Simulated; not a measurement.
**C started on an F site in rutile MgF2, 72 atoms, charge −1**

Wanted: geometry, formation energy and gap levels of the defect, compared across PBEsol and HSE06.

Program: an electronic-structure code, PAW, plane waves. These are calculated values, not measurements.

### Step 1. The system as built

72 atoms (24 Mg, 47 F, 1 C); a = 9.277 Å, b = 9.277 Å, c = 9.187 Å, α = 90.00°, β = 90.00°, γ = 90.00°. All atoms were shaken off their sites by about 0.02 Å along each axis. Defect site 1: (0.598, 0.402, 0.500). Starting moments add up to 2 μB.

The runs, in order: (2) PBEsol relaxation at the single k point (¼, ¼, ¼), on 1 × NVIDIA GB200 with 8 threads of Arm Neoverse-V2; (3) HSE06 single point at the single k point (¼, ¼, ¼), on 1 × NVIDIA GB200 with 8 threads of Arm Neoverse-V2.

### Step 2. Relaxation of the positions (PBEsol)

Input file in.yaml:

```yaml
crystal:
  lattice:
    - [9.277031, 0.000000, 0.000000]
    - [0.000000, 9.277031, 0.000000]
    - [0.000000, 0.000000, 9.187052]
  atoms:
    - { symbol: Mg, position: [0.001455, 0.997073, 0.000611] }
    - { symbol: Mg, position: [0.999229, 0.998354, 0.332614] }
    - { symbol: Mg, position: [0.000125, 0.000936, 0.665328] }
    - { symbol: Mg, position: [0.996361, 0.503614, 0.999218] }
    - { symbol: Mg, position: [0.996945, 0.498178, 0.328574] }
    - { symbol: Mg, position: [0.000367, 0.502553, 0.668938] }
    - { symbol: Mg, position: [0.497964, 0.995831, 0.000564] }
    - { symbol: Mg, position: [0.499907, 0.999597, 0.331795] }
    - { symbol: Mg, position: [0.500264, 0.000168, 0.667560] }
    - { symbol: Mg, position: [0.500771, 0.499875, 0.997954] }
    - { symbol: Mg, position: [0.501042, 0.499957, 0.336322], spin: 0.5 }
    - { symbol: Mg, position: [0.500996, 0.501559, 0.670025], spin: 0.5 }
    - { symbol: Mg, position: [0.252448, 0.248837, 0.167656] }
    - { symbol: Mg, position: [0.250465, 0.252684, 0.500282] }
    - { symbol: Mg, position: [0.248021, 0.248797, 0.833711] }
    - { symbol: Mg, position: [0.247819, 0.752717, 0.164370] }
    - { symbol: Mg, position: [0.247715, 0.751530, 0.504295] }
    - { symbol: Mg, position: [0.251806, 0.750724, 0.830595] }
    - { symbol: Mg, position: [0.750620, 0.246988, 0.167671] }
    - { symbol: Mg, position: [0.752254, 0.254681, 0.503425], spin: 0.5 }
    - { symbol: Mg, position: [0.751322, 0.250434, 0.836253] }
    - { symbol: Mg, position: [0.753126, 0.751988, 0.166042] }
    - { symbol: Mg, position: [0.751721, 0.747322, 0.500248] }
    - { symbol: Mg, position: [0.749559, 0.751061, 0.830873] }
    - { symbol: F, position: [0.152725, 0.149985, 0.000800] }
    - { symbol: F, position: [0.153494, 0.154255, 0.334400] }
    - { symbol: F, position: [0.154919, 0.152740, 0.664129] }
    - { symbol: F, position: [0.153218, 0.653199, 0.000458] }
    - { symbol: F, position: [0.151393, 0.652146, 0.334148] }
    - { symbol: F, position: [0.151680, 0.650488, 0.668710] }
    - { symbol: F, position: [0.653941, 0.152427, 0.999489] }
    - { symbol: F, position: [0.651142, 0.147330, 0.333272] }
    - { symbol: F, position: [0.650366, 0.153537, 0.668261] }
    - { symbol: F, position: [0.652215, 0.648911, 0.998789] }
    - { symbol: F, position: [0.655243, 0.648743, 0.333395] }
    - { symbol: F, position: [0.649430, 0.648393, 0.667336] }
    - { symbol: F, position: [0.348127, 0.346974, 0.999287] }
    - { symbol: F, position: [0.351250, 0.348518, 0.332566] }
    - { symbol: F, position: [0.348540, 0.350123, 0.667787] }
    - { symbol: F, position: [0.349512, 0.847077, 0.000702] }
    - { symbol: F, position: [0.350402, 0.850568, 0.335640] }
    - { symbol: F, position: [0.344218, 0.848793, 0.667711] }
    - { symbol: F, position: [0.845166, 0.351483, 0.998164] }
    - { symbol: F, position: [0.847228, 0.346833, 0.336755] }
    - { symbol: F, position: [0.851184, 0.349452, 0.667796] }
    - { symbol: F, position: [0.849542, 0.847435, 0.999614] }
    - { symbol: F, position: [0.845685, 0.847292, 0.336028] }
    - { symbol: F, position: [0.845640, 0.845223, 0.662844] }
    - { symbol: F, position: [0.096655, 0.403008, 0.174090] }
    - { symbol: F, position: [0.096910, 0.400449, 0.498696] }
    - { symbol: F, position: [0.099200, 0.402128, 0.832034] }
    - { symbol: F, position: [0.097666, 0.903395, 0.163319] }
    - { symbol: F, position: [0.099330, 0.902479, 0.501271] }
    - { symbol: F, position: [0.096738, 0.901311, 0.833724] }
    - { symbol: F, position: [0.595220, 0.402188, 0.165605] }
    - { symbol: F, position: [0.598509, 0.398018, 0.828885] }
    - { symbol: F, position: [0.597896, 0.900341, 0.165065] }
    - { symbol: F, position: [0.599205, 0.902894, 0.500042] }
    - { symbol: F, position: [0.596834, 0.901126, 0.835385] }
    - { symbol: F, position: [0.394305, 0.101856, 0.167907] }
    - { symbol: F, position: [0.400635, 0.099699, 0.496901] }
    - { symbol: F, position: [0.400781, 0.099788, 0.834923] }
    - { symbol: F, position: [0.402525, 0.600919, 0.166423] }
    - { symbol: F, position: [0.401973, 0.599667, 0.502672] }
    - { symbol: F, position: [0.397798, 0.594509, 0.832816] }
    - { symbol: F, position: [0.897531, 0.098355, 0.164760] }
    - { symbol: F, position: [0.902563, 0.096513, 0.499522] }
    - { symbol: F, position: [0.901025, 0.099728, 0.836784] }
    - { symbol: F, position: [0.900694, 0.594297, 0.169429] }
    - { symbol: F, position: [0.903918, 0.599204, 0.500183] }
    - { symbol: F, position: [0.903432, 0.596475, 0.832085] }
    - { symbol: C, position: [0.598255, 0.405743, 0.499065], spin: 0.5 }
  symmetry: { detect: false }
kpoints:
  mp_grid: { grid: [1, 1, 1], shift: [0.25, 0.25, 0.25] }
hamiltonian:
  xc: pbesol
total_charge: -1
magnetization:
  spin_polarized: true
scf:
  occupations: { method: fermi_dirac, width: 0.01 }
relax:
  f_tol: 0.03
  max_steps: 80
  escape_saddle: false
  adjacent_minimum: "off"
output:
  forces: true
  eigenvalues: true
  populations: true
  charged_corrections: { epsilon: 5.2 }
```

The run is started by

```console
dft run in.yaml --threads 8 --pin off --max-ram 118750MiB --runs-dir r --events-out ev --progress --plain --backend cuda --devices 0, --max-vram 170GiB
```

Further steps of the session: HSE06 single point.

What does the calculation give? Wanted: for each run, formation energy; host gap; top filled to lowest empty; moment.

As calculated:

```
             level         time  formation energy (eV)  host gap (eV)  top filled to lowest empty (eV)  moment (μB)
PBEsol, relaxation  5.2 s (GPU)                  16.96           6.89                             1.09         2.00
             HSE06   25 s (GPU)                  18.64           9.38                             2.91         2.00
```

```
            quantity                             value
          relaxation  5 recorded steps, 1.58 eV gained
       largest shift                      0.25 Å (F33)
largest local moment                     +1.89 μB on C
```

**What this shows.** The relaxation lowers the energy by 1.58 eV; the largest shift is 0.25 Å (F33). The formation energy at E_F = VBM goes from 16.96 eV (PBEsol) to 18.64 eV (HSE06), as the host gap goes from 6.89 to 9.38 eV. The reservoirs are the elements' reference phases; where the defect changes the composition, the value depends on that choice. HSE06 puts 5 localised levels over 0.1 eV inside the gap, at 5.04 (filled), 5.57 (filled), 5.82 (filled), 6.23 (filled) eV (the lowest four), the tightest of them shared by about 2 atoms. The host's edges were read at Γ, so band-like levels at this k point need not coincide with them. Finite-cell errors of some tenths of an eV remain in such numbers. The dielectric constant of 5.2 in the correction is an assumed value.
